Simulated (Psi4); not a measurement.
# ZrO (SMILES [O][Zr]) at OMP2/def2-TZVP (core potential, density fitting for correlation)

Aim: the vertical singlet–triplet gap of ZrO at OMP2/def2-TZVP (core potential, density fitting for correlation), from 2 runs. 

The results are computed with Psi4 1.11.

1 further run of the same task is left out (it didn't finish). Runs told in other sessions of the task aren't counted.

## 1. The system as given

The species is ZrO (2 atoms), meant as a singlet with charge 0. SMILES: `[O][Zr]`. Geometry: the measured bond length.

Bond lengths: O1–Zr2 1.712 Å.

## 2. A single-point energy at OMP2/def2-TZVP (core potential, density fitting for correlation)

The input, ozr.xyz:

```xyz
2
OZr
O      0.000000     0.000000     0.000000
Zr     0.000000     0.000000     1.711600
```

The input, ozr.py:

```python
import psi4

psi4.set_memory(1600000000)
psi4.set_num_threads(1)
psi4.set_output_file('psi4.out', False)

with open('ozr.xyz') as f:
    atoms = ''.join(f.readlines()[2:])
mol = psi4.geometry('0 1\n' + atoms + 'symmetry c1\nno_reorient\nno_com')

psi4.set_options({
    'basis': 'def2-TZVP',
    'puream': True,
    'e_convergence': 1e-09,
    'd_convergence': 1e-08,
    'scf_type': 'pk',
    'num_frozen_docc': 1,
})

E, wfn = psi4.energy('omp2', return_wfn=True)
print(f'total energy {E:.8f} hartree = {E * 27.211386:.5f} eV')
```

On the command line:

```bash
$ python ozr.py
```

psi4.out, shortened:

```text
[...]
    !!!  WARNING: ECP capability is in beta. Please check occupations closely.  !!!
[...]
  Running in c1 symmetry.
[...]
  Nuclear repulsion =   29.680423127085771
[...]
  Multiplicity = 1
[...]
  Nalpha       = 10
  Nbeta        = 10
[...]
    Number of basis functions: 71
[...]
   @RHF iter   1:  -121.01668412462976   -4.10780e-01   1.24412e-02 DIIS/ADIIS
[...]
   @RHF iter  17:  -121.38769061565182   -1.12834e-11   7.59956e-09 DIIS
[...]
    Orbital Energies [Eh]
    ---------------------
    Doubly Occupied:
       1A    -20.551543     2A     -2.629372     3A     -1.657848
       4A     -1.593495     5A     -1.593495     6A     -1.164256
       7A     -0.504951     8A     -0.494735     9A     -0.494735
      10A     -0.247409
[...]
  @RHF Final Energy:  -121.38769061565182
   => Energetics <=
    Nuclear Repulsion Energy =             29.6804231270857706
    One-Electron Energy =                -240.2725532887054101
    Two-Electron Energy =                  89.2044395459678299
    Total Energy =                       -121.3876906156518203
[...]
 Multipole Moments:
 ------------------------------------------------------------------------------------
     Multipole            Electronic (a.u.)      Nuclear  (a.u.)        Total (a.u.)
 ------------------------------------------------------------------------------------
 L = 1.  Multiply by 2.5417464519 to convert [e a0] to [Debye]
 Dipole X            :          0.0000004            0.0000000            0.0000004
 Dipole Y            :         -0.0000004            0.0000000           -0.0000004
 Dipole Z            :        -37.6285008           38.8134628            1.1849620
 Magnitude           :                                                    1.1849620
[...]
	Warning: cc_lambda option is changed to TRUE
	For this residual convergence, default PCG convergence is:     1.00e-07
[...]
	DF-MP2 Total Energy (a.u.)         :  -121.94159757172034
[...]
	DF-MP2 Total Energy (a.u.)         :  -121.96553712604302
[...]
	DF-OMP2 Total Energy (a.u.)        :  -121.96553712605569
[...]
```

On the terminal:

```text
total energy -121.96553713 hartree = -3318.85131 eV
```


## 3. The triplet, same level

The input, calc.py:

```python
import psi4

psi4.set_memory('1600 MB')
psi4.set_num_threads(1)
psi4.set_output_file('psi4.out', False)

m = psi4.geometry("""
0 3
O      0.000000     0.000000     0.000000
Zr     0.000000     0.000000     1.711600
symmetry c1
no_reorient
no_com
""")

psi4.set_options({
    'basis': 'def2-TZVP',
    'reference': 'uhf',
    'puream': True,
    'e_convergence': 1e-09,
    'd_convergence': 1e-08,
    'scf_type': 'pk',
    'num_frozen_docc': 1,
    'maxiter': 100,
})

e, wfn = psi4.energy("omp2", return_wfn=True)
print(f'omp2 energy: {e:.10f} Eh')
for k, v in sorted(psi4.core.scalar_variables().items()):
    print(f'{k:45s} {v:18.10f}')
```

On the command line:

```bash
$ python calc.py
```

psi4.out, shortened:

```text
[...]
    !!!  WARNING: ECP capability is in beta. Please check occupations closely.  !!!
[...]
  Running in c1 symmetry.
[...]
  Nuclear repulsion =   29.680423127085771
[...]
  Multiplicity = 3
[...]
  Nalpha       = 11
  Nbeta        = 9
[...]
    Number of basis functions: 71
[...]
   @UHF iter   1:  -121.07101113690764   -4.65107e-01   1.19835e-02 ADIIS/DIIS
[...]
   @UHF iter  21:  -121.41329200966595   -2.45848e-12   3.53457e-09 DIIS
[...]
   @S^2 Observed:                2.027036294E+00
[...]
  @UHF Final Energy:  -121.41329200966595
   => Energetics <=
    Nuclear Repulsion Energy =             29.6804231270857706
    One-Electron Energy =                -241.5510720209851456
    Two-Electron Energy =                  90.4573568842334339
    Total Energy =                       -121.4132920096659518
  UHF NO Occupations:
  HONO-2 :    9  A 1.9956172
  HONO-1 :   10  A 1.0000000
  HONO-0 :   11  A 1.0000000
  LUNO+0 :   12  A 0.0043828
  LUNO+1 :   13  A 0.0039648
[...]
 Multipole Moments:
 ------------------------------------------------------------------------------------
     Multipole            Electronic (a.u.)      Nuclear  (a.u.)        Total (a.u.)
 ------------------------------------------------------------------------------------
 L = 1.  Multiply by 2.5417464519 to convert [e a0] to [Debye]
 Dipole X            :         -0.0000010            0.0000000           -0.0000010
 Dipole Y            :          0.0000011            0.0000000            0.0000011
 Dipole Z            :        -37.0688999           38.8134628            1.7445630
 Magnitude           :                                                    1.7445630
[...]
	Warning: cc_lambda option is changed to TRUE
	For this residual convergence, default PCG convergence is:     1.00e-07
[...]
	DF-SCS-MP2 Total Energy (a.u.)     :  -121.89149900229164
	DF-SOS-MP2 Total Energy (a.u.)     :  -121.87478929625088
[...]
	DF-SCS-OMP2 Total Energy (a.u.)    :  -121.90913630799149
	DF-SOS-OMP2 Total Energy (a.u.)    :  -121.85082928916493
	DF-SCS(N)-OMP2 Total Energy (a.u.) :  -121.69271609450104
[...]
	DF-OMP2 Total Energy (a.u.)        :  -121.94808797034918
[...]
```


## 4. Summary of results

Level: OMP2/def2-TZVP (core potential, density fitting for correlation), 1 core orbital frozen.

| quantity | value |
| --- | --- |
| singlet: total energy | -121.96554 Eh |
| singlet: HOMO energy (Hartree–Fock orbitals) | -6.73 eV |
| singlet: LUMO energy (Hartree–Fock orbitals) | 0.32 eV |
| singlet: HOMO–LUMO gap (Hartree–Fock orbitals) | 7.05 eV |
| singlet: correlation energy (1 core orbital frozen) | -577.8 mEh |
| triplet: total energy | -121.94809 Eh |
| triplet: HOMO energy (Hartree–Fock orbitals) (highest over α and β) | -6.65 eV |
| triplet: LUMO energy (Hartree–Fock orbitals) (lowest over α and β) | 0.04 eV |
| triplet: correlation energy (1 core orbital frozen) | -534.8 mEh |
| triplet: ⟨S²⟩ of the reference determinant | 2.027 |
| vertical energy of the triplet above the singlet | 0.475 eV |

In words: At this shape the triplet lies 0.47 eV (45.8 kJ/mol) above the singlet.

Timing: of two timed runs behind this (inputs of 2 atoms), the shorter took 13 s of wall time and the longer 14 s, on one thread of AMD EPYC 7B13 (Zen 3). The hosts were shared with other jobs, which can slow a run.
